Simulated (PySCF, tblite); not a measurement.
# C₃H₃FO₃: deprotonation, part 4 of 4

tblite 0.8.0 and PySCF 2.14.0. Atoms count from 0. Earlier steps stand in the parts before.

## 34. Single point (C3H3FO3): PBE0-D3(BJ)/def2-SV(P)

Geometry: PBE0-D3(BJ)/ma-def2-SVP.

Job settings and geometry (Å):

```
{"job": {"kind": "sp", "xc": "PBE0", "basis": "def2-SV(P)", "d3": "d3bj", "grid": 2}, "charge": 0, "multiplicity": 1}
O      2.650786    -0.430117     0.174102
C      1.490879    -0.228561     0.069312
O      0.918401     0.935754    -0.281982
C     -0.477504     0.762920    -0.427870
C     -0.732106    -0.569249     0.266250
F     -1.148972    -0.373096     1.551413
O      0.518020    -1.167220     0.273595
H     -1.009504     1.589452     0.059913
H     -0.736794     0.724312    -1.497595
H     -1.456966    -1.233968    -0.223664
```

The program printed:

```text
coarse grid: 9464 points
cycle   1  E = -440.5492916206  dE =  1.512e+00  |g| = 1.108e+00  |ddm| = 3.489e+00
cycle   2  E = -440.0634144104  dE =  4.859e-01  |g| = 1.964e+00  |ddm| = 2.244e+00
cycle   3  E = -440.7599206278  dE = -6.965e-01  |g| = 3.043e-01  |ddm| = 1.601e+00
cycle   4  E = -440.7764605165  dE = -1.654e-02  |g| = 8.449e-02  |ddm| = 2.729e-01
cycle   5  E = -440.7777064410  dE = -1.246e-03  |g| = 1.125e-02  |ddm| = 5.485e-02
cycle   6  E = -440.7777296227  dE = -2.318e-05  |g| = 5.733e-03  |ddm| = 1.291e-02
cycle   7  E = -440.7777353867  dE = -5.764e-06  |g| = 1.593e-03  |ddm| = 4.440e-03
final grid: 94968 points
cycle   8  E = -440.8564048111  dE = -1.166e-05  |g| = 1.301e-02  |ddm| = 2.389e-02
cycle   9  E = -440.8563646005  dE =  4.021e-05  |g| = 1.976e-02  |ddm| = 2.227e-02
cycle  10  E = -440.8564348637  dE = -7.026e-05  |g| = 2.098e-03  |ddm| = 1.399e-02
cycle  11  E = -440.8564356770  dE = -8.133e-07  |g| = 2.124e-04  |ddm| = 1.553e-03
cycle  12  E = -440.8564356839  dE = -6.933e-09  |g| = 9.314e-05  |ddm| = 2.179e-04
converged SCF energy = -440.8564356839
```

Run time: 4.7 s. Hardware: 1 thread of Arm Neoverse N1, shared host; peak memory 0.54 GiB.

## 35. Single point (C₃H₂FO₃−, O=C1OC[C-](F)O1): PBE0-D3(BJ)/def2-SV(P)

Geometry: PBE0-D3(BJ)/ma-def2-SVP.

Job settings and geometry (Å):

```
{"job": {"kind": "sp", "xc": "PBE0", "basis": "def2-SV(P)", "d3": "d3bj", "grid": 2}, "charge": -1, "multiplicity": 1}
O      2.631517    -0.418519    -0.276937
C      1.442880    -0.232617    -0.181300
O      0.885270     0.989144    -0.185933
C     -0.551626     0.791537    -0.214505
C     -0.802071    -0.630557     0.228110
F     -0.710451    -0.544195     1.676687
O      0.513922    -1.183166    -0.107058
H     -1.025962     1.522630     0.454766
H     -0.881071     0.963363    -1.253802
```

The program printed:

```text
coarse grid: 8848 points
cycle   1  E = -439.9299014623  dE =  1.240e+00  |g| = 1.098e+00  |ddm| = 3.497e+00
cycle   2  E = -439.5971955455  dE =  3.327e-01  |g| = 1.757e+00  |ddm| = 2.230e+00
cycle   3  E = -440.1372044558  dE = -5.400e-01  |g| = 2.595e-01  |ddm| = 1.448e+00
cycle   4  E = -440.1495147860  dE = -1.231e-02  |g| = 8.590e-02  |ddm| = 2.774e-01
cycle   5  E = -440.1507929117  dE = -1.278e-03  |g| = 1.769e-02  |ddm| = 6.967e-02
cycle   6  E = -440.1508626025  dE = -6.969e-05  |g| = 5.305e-03  |ddm| = 2.423e-02
cycle   7  E = -440.1508676004  dE = -4.998e-06  |g| = 2.047e-03  |ddm| = 6.246e-03
final grid: 89600 points
cycle   8  E = -440.2304640240  dE = -9.644e-06  |g| = 1.404e-02  |ddm| = 2.552e-02
cycle   9  E = -440.2304193174  dE =  4.471e-05  |g| = 2.092e-02  |ddm| = 2.591e-02
cycle  10  E = -440.2305010705  dE = -8.175e-05  |g| = 1.470e-03  |ddm| = 1.552e-02
cycle  11  E = -440.2305014677  dE = -3.973e-07  |g| = 2.868e-04  |ddm| = 1.282e-03
cycle  12  E = -440.2305014811  dE = -1.336e-08  |g| = 1.060e-04  |ddm| = 2.887e-04
cycle  13  E = -440.2305014832  dE = -2.174e-09  |g| = 2.947e-05  |ddm| = 1.205e-04
converged SCF energy = -440.2305014832
```

It took 4.6 s on 1 thread of Arm Neoverse N1, shared host; peak memory 0.53 GiB.

## 36. Single point (C₃H₂FO₃−, O=C1O[CH-][C@H](F)O1): PBE0-D3(BJ)/def2-SV(P)

Geometry: PBE0-D3(BJ)/ma-def2-SVP.

Job settings and geometry (Å):

```
{"job": {"kind": "sp", "xc": "PBE0", "basis": "def2-SV(P)", "d3": "d3bj", "grid": 2}, "charge": -1, "multiplicity": 1}
O      2.602811    -0.885669     0.038517
C      1.461332    -0.504073    -0.078840
O      0.988497     0.275620    -1.020952
C     -0.458502     0.489771    -0.847739
C     -0.681909    -0.101892     0.466787
F     -0.800164     0.836719     1.552406
O      0.479664    -0.844113     0.795127
H     -0.955239    -0.097892    -1.637559
H     -1.579129    -0.729491     0.585136
```

The program printed:

```text
coarse grid: 8848 points
cycle   1  E = -439.9234237662  dE =  1.340e+00  |g| = 1.122e+00  |ddm| = 3.453e+00
cycle   2  E = -439.5835090336  dE =  3.399e-01  |g| = 1.781e+00  |ddm| = 2.260e+00
cycle   3  E = -440.1429158856  dE = -5.594e-01  |g| = 2.639e-01  |ddm| = 1.499e+00
cycle   4  E = -440.1558958782  dE = -1.298e-02  |g| = 8.183e-02  |ddm| = 2.738e-01
cycle   5  E = -440.1570469599  dE = -1.151e-03  |g| = 2.076e-02  |ddm| = 6.678e-02
cycle   6  E = -440.1571286398  dE = -8.168e-05  |g| = 8.082e-03  |ddm| = 2.270e-02
cycle   7  E = -440.1571396923  dE = -1.105e-05  |g| = 2.411e-03  |ddm| = 6.933e-03
cycle   8  E = -440.1571407557  dE = -1.063e-06  |g| = 4.961e-04  |ddm| = 2.520e-03
final grid: 89600 points
cycle   9  E = -440.2365941465  dE = -8.292e-06  |g| = 1.333e-02  |ddm| = 2.281e-02
cycle  10  E = -440.2365582912  dE =  3.586e-05  |g| = 1.927e-02  |ddm| = 2.361e-02
cycle  11  E = -440.2366272612  dE = -6.897e-05  |g| = 1.131e-03  |ddm| = 1.403e-02
cycle  12  E = -440.2366274833  dE = -2.221e-07  |g| = 3.021e-04  |ddm| = 1.015e-03
cycle  13  E = -440.2366274994  dE = -1.608e-08  |g| = 8.231e-05  |ddm| = 2.786e-04
cycle  14  E = -440.2366275008  dE = -1.341e-09  |g| = 2.720e-05  |ddm| = 1.020e-04
converged SCF energy = -440.2366275008
```

Wall time 4.7 s (1 thread of Arm Neoverse N1, shared host); peak memory 0.53 GiB.

## 37. Deprotonation: PBE0-D3(BJ)/def2-SV(P)

This step combines the energies above: geometries from PBE0-D3(BJ)/ma-def2-SVP, zero-point and thermal terms from GFN2-xTB.

Job settings and geometry (Å):

```
{"job": {"kind": "ac", "geom": {"xc": "PBE0", "basis": "ma-def2-SVP", "d3": "d3bj", "grid": 1}, "level": {"xc": "PBE0", "basis": "def2-SV(P)", "d3": "d3bj"}}, "charge": 0, "multiplicity": 1}
O      2.650786    -0.430117     0.174102
C      1.490879    -0.228561     0.069312
O      0.918401     0.935754    -0.281982
C     -0.477504     0.762920    -0.427870
C     -0.732106    -0.569249     0.266250
F     -1.148972    -0.373096     1.551413
O      0.518020    -1.167220     0.273595
H     -1.009504     1.589452     0.059913
H     -0.736794     0.724312    -1.497595
H     -1.456966    -1.233968    -0.223664
```

Output (the driver's rows laid out field by field):

```text
deprotonation site by site, PBE0-D3(BJ)/def2-SV(P) // PBE0-D3(BJ)/ma-def2-SVP

row 1
  formula                 C3H2FO3
  charge                  -1
  multiplicity            1
  smiles                  O=C1OC[C-](F)O1
  kept                    yes
  pieces                  1
  point_group             C1
  atom                    4
  element                 C
  electronic              1643.39
  enthalpy                1613.63
  free_energy             1581.05
  share_gas               0.0007396

row 2
  formula                 C3H2FO3
  charge                  -1
  multiplicity            1
  smiles                  O=C1O[CH-][C@H](F)O1
  kept                    yes
  pieces                  1
  point_group             C1
  atom                    3
  element                 C
  electronic              1627.31
  enthalpy                1595.39
  free_energy             1563.18
  share_gas               0.9993
```

Run time: 14 s. Hardware: 1 thread of Arm Neoverse N1, shared host; peak memory 0.53 GiB.

Energy needed to remove a proton (kJ/mol, gas phase, 298 K for the thermal columns):

| site | product | electronic | enthalpy | free energy |
| --- | --- | --- | --- | --- |
| C4 | O=C1OC[C-](F)O1 | 1643.4 | 1613.6 | 1581.0 |
| C3 | O=C1O[CH-][C@H](F)O1 | 1627.3 | 1595.4 | 1563.2 |

## 38. Single point (C₃H₃FO₃): PBE0-D3(BJ)/pcseg-1

Geometry: PBE0-D3(BJ)/ma-def2-SVP.

Settings changed since step 37:

```diff
@@ -1,2 +1,2 @@
-{"job": {"kind": "ac", "geom": {"xc": "PBE0", "basis": "ma-def2-SVP", "d3": "d3bj", "grid": 1}, "level": {"xc": "PBE0", "basis": "def2-SV(P)", "d3": "d3bj"}}, "charge": 0, "multiplicity": 1}
+{"job": {"kind": "sp", "xc": "PBE0", "basis": "pcseg-1", "d3": "d3bj", "grid": 2}, "charge": 0, "multiplicity": 1}
 O      2.650786    -0.430117     0.174102
```

The program printed:

```text
coarse grid: 9464 points
cycle   1  E = -440.8255421163  dE =  1.534e+00  |g| = 1.024e+00  |ddm| = 3.293e+00
cycle   2  E = -440.3906989981  dE =  4.348e-01  |g| = 1.854e+00  |ddm| = 1.863e+00
cycle   3  E = -441.0084806421  dE = -6.178e-01  |g| = 2.764e-01  |ddm| = 1.326e+00
cycle   4  E = -441.0217941538  dE = -1.331e-02  |g| = 7.914e-02  |ddm| = 2.353e-01
cycle   5  E = -441.0228842348  dE = -1.090e-03  |g| = 9.471e-03  |ddm| = 4.797e-02
cycle   6  E = -441.0228978363  dE = -1.360e-05  |g| = 5.462e-03  |ddm| = 9.513e-03
cycle   7  E = -441.0229031185  dE = -5.282e-06  |g| = 1.307e-03  |ddm| = 3.873e-03
final grid: 94968 points
cycle   8  E = -441.1025451297  dE = -1.107e-05  |g| = 1.301e-02  |ddm| = 2.057e-02
cycle   9  E = -441.1025046720  dE =  4.046e-05  |g| = 1.987e-02  |ddm| = 2.035e-02
cycle  10  E = -441.1025752477  dE = -7.058e-05  |g| = 1.978e-03  |ddm| = 1.267e-02
cycle  11  E = -441.1025759594  dE = -7.117e-07  |g| = 2.231e-04  |ddm| = 1.411e-03
cycle  12  E = -441.1025759674  dE = -8.027e-09  |g| = 9.173e-05  |ddm| = 2.122e-04
converged SCF energy = -441.1025759674
```

It took 5.3 s on 1 thread of Arm Neoverse N1, shared host; peak memory 0.55 GiB.

## 39. Single point (C3H2FO3−, O=C1OC[C-](F)O1): PBE0-D3(BJ)/pcseg-1

Geometry: PBE0-D3(BJ)/ma-def2-SVP.

Job settings and geometry (Å):

```
{"job": {"kind": "sp", "xc": "PBE0", "basis": "pcseg-1", "d3": "d3bj", "grid": 2}, "charge": -1, "multiplicity": 1}
O      2.631517    -0.418519    -0.276937
C      1.442880    -0.232617    -0.181300
O      0.885270     0.989144    -0.185933
C     -0.551626     0.791537    -0.214505
C     -0.802071    -0.630557     0.228110
F     -0.710451    -0.544195     1.676687
O      0.513922    -1.183166    -0.107058
H     -1.025962     1.522630     0.454766
H     -0.881071     0.963363    -1.253802
```

The program printed:

```text
coarse grid: 8848 points
cycle   1  E = -440.2190488254  dE =  1.249e+00  |g| = 1.008e+00  |ddm| = 3.288e+00
cycle   2  E = -439.9233823928  dE =  2.957e-01  |g| = 1.648e+00  |ddm| = 1.814e+00
cycle   3  E = -440.3962212979  dE = -4.728e-01  |g| = 2.326e-01  |ddm| = 1.182e+00
cycle   4  E = -440.4058687302  dE = -9.647e-03  |g| = 7.971e-02  |ddm| = 2.287e-01
cycle   5  E = -440.4069639293  dE = -1.095e-03  |g| = 1.568e-02  |ddm| = 5.794e-02
cycle   6  E = -440.4070178575  dE = -5.393e-05  |g| = 5.215e-03  |ddm| = 2.228e-02
cycle   7  E = -440.4070229072  dE = -5.050e-06  |g| = 1.838e-03  |ddm| = 5.182e-03
final grid: 89600 points
cycle   8  E = -440.4874112605  dE = -8.262e-06  |g| = 1.394e-02  |ddm| = 2.277e-02
cycle   9  E = -440.4873650449  dE =  4.622e-05  |g| = 2.110e-02  |ddm| = 2.461e-02
cycle  10  E = -440.4874476438  dE = -8.260e-05  |g| = 1.358e-03  |ddm| = 1.460e-02
cycle  11  E = -440.4874479773  dE = -3.335e-07  |g| = 2.777e-04  |ddm| = 1.134e-03
cycle  12  E = -440.4874479899  dE = -1.261e-08  |g| = 1.052e-04  |ddm| = 2.729e-04
cycle  13  E = -440.4874479920  dE = -2.113e-09  |g| = 2.884e-05  |ddm| = 1.124e-04
converged SCF energy = -440.4874479920
```

Run time: 5.1 s. Hardware: 1 thread of Arm Neoverse N1, shared host; peak memory 0.55 GiB.

## 40. Single point (C3H2FO3−, O=C1O[CH-][C@H](F)O1): PBE0-D3(BJ)/pcseg-1

Geometry: PBE0-D3(BJ)/ma-def2-SVP.

Job settings and geometry (Å):

```
{"job": {"kind": "sp", "xc": "PBE0", "basis": "pcseg-1", "d3": "d3bj", "grid": 2}, "charge": -1, "multiplicity": 1}
O      2.602811    -0.885669     0.038517
C      1.461332    -0.504073    -0.078840
O      0.988497     0.275620    -1.020952
C     -0.458502     0.489771    -0.847739
C     -0.681909    -0.101892     0.466787
F     -0.800164     0.836719     1.552406
O      0.479664    -0.844113     0.795127
H     -0.955239    -0.097892    -1.637559
H     -1.579129    -0.729491     0.585136
```

The program printed:

```text
coarse grid: 8848 points
cycle   1  E = -440.2115677269  dE =  1.351e+00  |g| = 1.033e+00  |ddm| = 3.273e+00
cycle   2  E = -439.9069081720  dE =  3.047e-01  |g| = 1.674e+00  |ddm| = 1.879e+00
cycle   3  E = -440.4006097776  dE = -4.937e-01  |g| = 2.372e-01  |ddm| = 1.205e+00
cycle   4  E = -440.4108857806  dE = -1.028e-02  |g| = 7.499e-02  |ddm| = 2.373e-01
cycle   5  E = -440.4118482400  dE = -9.625e-04  |g| = 1.854e-02  |ddm| = 5.672e-02
cycle   6  E = -440.4119120597  dE = -6.382e-05  |g| = 7.512e-03  |ddm| = 2.077e-02
cycle   7  E = -440.4119214730  dE = -9.413e-06  |g| = 2.266e-03  |ddm| = 6.070e-03
final grid: 89600 points
cycle   8  E = -440.4919911391  dE = -7.204e-06  |g| = 1.323e-02  |ddm| = 2.034e-02
cycle   9  E = -440.4919501394  dE =  4.100e-05  |g| = 2.003e-02  |ddm| = 2.186e-02
cycle  10  E = -440.4920227573  dE = -7.262e-05  |g| = 1.366e-03  |ddm| = 1.332e-02
cycle  11  E = -440.4920230893  dE = -3.319e-07  |g| = 2.590e-04  |ddm| = 1.104e-03
cycle  12  E = -440.4920231007  dE = -1.142e-08  |g| = 8.639e-05  |ddm| = 2.422e-04
cycle  13  E = -440.4920231020  dE = -1.291e-09  |g| = 3.801e-05  |ddm| = 9.643e-05
converged SCF energy = -440.4920231020
```

Run time: 5.1 s. Hardware: 1 thread of Arm Neoverse N1, shared host; peak memory 0.54 GiB.

## 41. Deprotonation: PBE0-D3(BJ)/pcseg-1

This step combines the energies above: geometries from PBE0-D3(BJ)/ma-def2-SVP, zero-point and thermal terms from GFN2-xTB.

Job settings and geometry (Å):

```
{"job": {"kind": "ac", "geom": {"xc": "PBE0", "basis": "ma-def2-SVP", "d3": "d3bj", "grid": 1}, "level": {"xc": "PBE0", "basis": "pcseg-1", "d3": "d3bj"}}, "charge": 0, "multiplicity": 1}
O      2.650786    -0.430117     0.174102
C      1.490879    -0.228561     0.069312
O      0.918401     0.935754    -0.281982
C     -0.477504     0.762920    -0.427870
C     -0.732106    -0.569249     0.266250
F     -1.148972    -0.373096     1.551413
O      0.518020    -1.167220     0.273595
H     -1.009504     1.589452     0.059913
H     -0.736794     0.724312    -1.497595
H     -1.456966    -1.233968    -0.223664
```

Output (the driver's rows laid out field by field):

```text
deprotonation site by site, PBE0-D3(BJ)/pcseg-1 // PBE0-D3(BJ)/ma-def2-SVP

row 1
  formula                 C3H2FO3
  charge                  -1
  multiplicity            1
  smiles                  O=C1OC[C-](F)O1
  kept                    yes
  pieces                  1
  point_group             C1
  atom                    4
  element                 C
  electronic              1615.02
  enthalpy                1585.26
  free_energy             1552.68
  share_gas               0.003808

row 2
  formula                 C3H2FO3
  charge                  -1
  multiplicity            1
  smiles                  O=C1O[CH-][C@H](F)O1
  kept                    yes
  pieces                  1
  point_group             C1
  atom                    3
  element                 C
  electronic              1603.01
  enthalpy                1571.09
  free_energy             1538.88
  share_gas               0.9962
```

Wall time 16 s (1 thread of Arm Neoverse N1, shared host); peak memory 0.54 GiB.

Energy needed to remove a proton (kJ/mol, gas phase, 298 K for the thermal columns):

| site | product | electronic | enthalpy | free energy |
| --- | --- | --- | --- | --- |
| C4 | O=C1OC[C-](F)O1 | 1615.0 | 1585.3 | 1552.7 |
| C3 | O=C1O[CH-][C@H](F)O1 | 1603.0 | 1571.1 | 1538.9 |

## 42. Summary of results

This closing draws on all 4 parts.

| quantity | value |
| --- | --- |
| strongest single infrared mode (GFN2-xTB) | 1889 cm⁻¹, 721 km/mol |
| zero-point energy (GFN2-xTB) | 40.1 kcal/mol |
| point group | C1 |
| rotational constants (main isotopes) | 5.58, 2.44, 1.96 GHz |
| ΔH of deprotonation, C4 (PBE0-D3(BJ)/ma-def2-TZVP) | 1580.2 kJ/mol |
| ΔH of deprotonation, C3 (PBE0-D3(BJ)/ma-def2-TZVP) | 1564.3 kJ/mol |
| ΔH of deprotonation, C4 (PBE0-D3(BJ)/cc-pVDZ) | 1619.3 kJ/mol |
| ΔH of deprotonation, C3 (PBE0-D3(BJ)/cc-pVDZ) | 1603.5 kJ/mol |
| ΔH of deprotonation, C4 (B97-2/ma-def2-TZVP) | 1588.0 kJ/mol |
| ΔH of deprotonation, C3 (B97-2/ma-def2-TZVP) | 1572.7 kJ/mol |
| ΔH of deprotonation, C4 (PBE0-D3(BJ)/def2-SVP) | 1619.9 kJ/mol |
| ΔH of deprotonation, C3 (PBE0-D3(BJ)/def2-SVP) | 1601.1 kJ/mol |
| ΔH of deprotonation, C4 (PBE0-D3(BJ)/6-31G*) | 1635.3 kJ/mol |
| ΔH of deprotonation, C3 (PBE0-D3(BJ)/6-31G*) | 1620.6 kJ/mol |
| ΔH of deprotonation, C4 (PBE0-D3(BJ)/def2-SV(P)) | 1613.6 kJ/mol |
| ΔH of deprotonation, C3 (PBE0-D3(BJ)/def2-SV(P)) | 1595.4 kJ/mol |
| ΔH of deprotonation, C4 (PBE0-D3(BJ)/pcseg-1) | 1585.3 kJ/mol |
| ΔH of deprotonation, C3 (PBE0-D3(BJ)/pcseg-1) | 1571.1 kJ/mol |

In words: All 24 modes are real, so the xTB geometry is a minimum. The strongest single mode, at 1889 cm⁻¹, moves mainly C1 and O0. GFN2-xTB is a fitted tight-binding method: band positions and strengths are rough. Its intensities can rank the bands wrongly. The optimisation took 6 steps and gained 0.022 eV; among the close pairs (by a distance rule), C3–C4 changed most, from 1.541 to 1.524 Å (PBE0/ma-def2-SVP). At PBE0-D3(BJ)/ma-def2-TZVP the ΔH of deprotonation runs from 1564.3 kJ/mol (C3) to 1580.2 kJ/mol (C4). At PBE0-D3(BJ)/cc-pVDZ the ΔH of deprotonation runs from 1603.5 kJ/mol (C3) to 1619.3 kJ/mol (C4). cc-pVDZ has no diffuse functions, so free anions lie too high and their energies here are off. At B97-2/ma-def2-TZVP the ΔH of deprotonation runs from 1572.7 kJ/mol (C3) to 1588.0 kJ/mol (C4). At PBE0-D3(BJ)/def2-SVP the ΔH of deprotonation runs from 1601.1 kJ/mol (C3) to 1619.9 kJ/mol (C4). def2-SVP has no diffuse functions, so free anions lie too high and their energies here are off. At PBE0-D3(BJ)/6-31G* the ΔH of deprotonation runs from 1620.6 kJ/mol (C3) to 1635.3 kJ/mol (C4). 6-31G* has no diffuse functions, so free anions lie too high and their energies here are off. At PBE0-D3(BJ)/def2-SV(P) the ΔH of deprotonation runs from 1595.4 kJ/mol (C3) to 1613.6 kJ/mol (C4). def2-SV(P) has no diffuse functions, so free anions lie too high and their energies here are off. At PBE0-D3(BJ)/pcseg-1 the ΔH of deprotonation runs from 1571.1 kJ/mol (C3) to 1585.3 kJ/mol (C4). pcseg-1 has no diffuse functions, so free anions lie too high and their energies here are off.
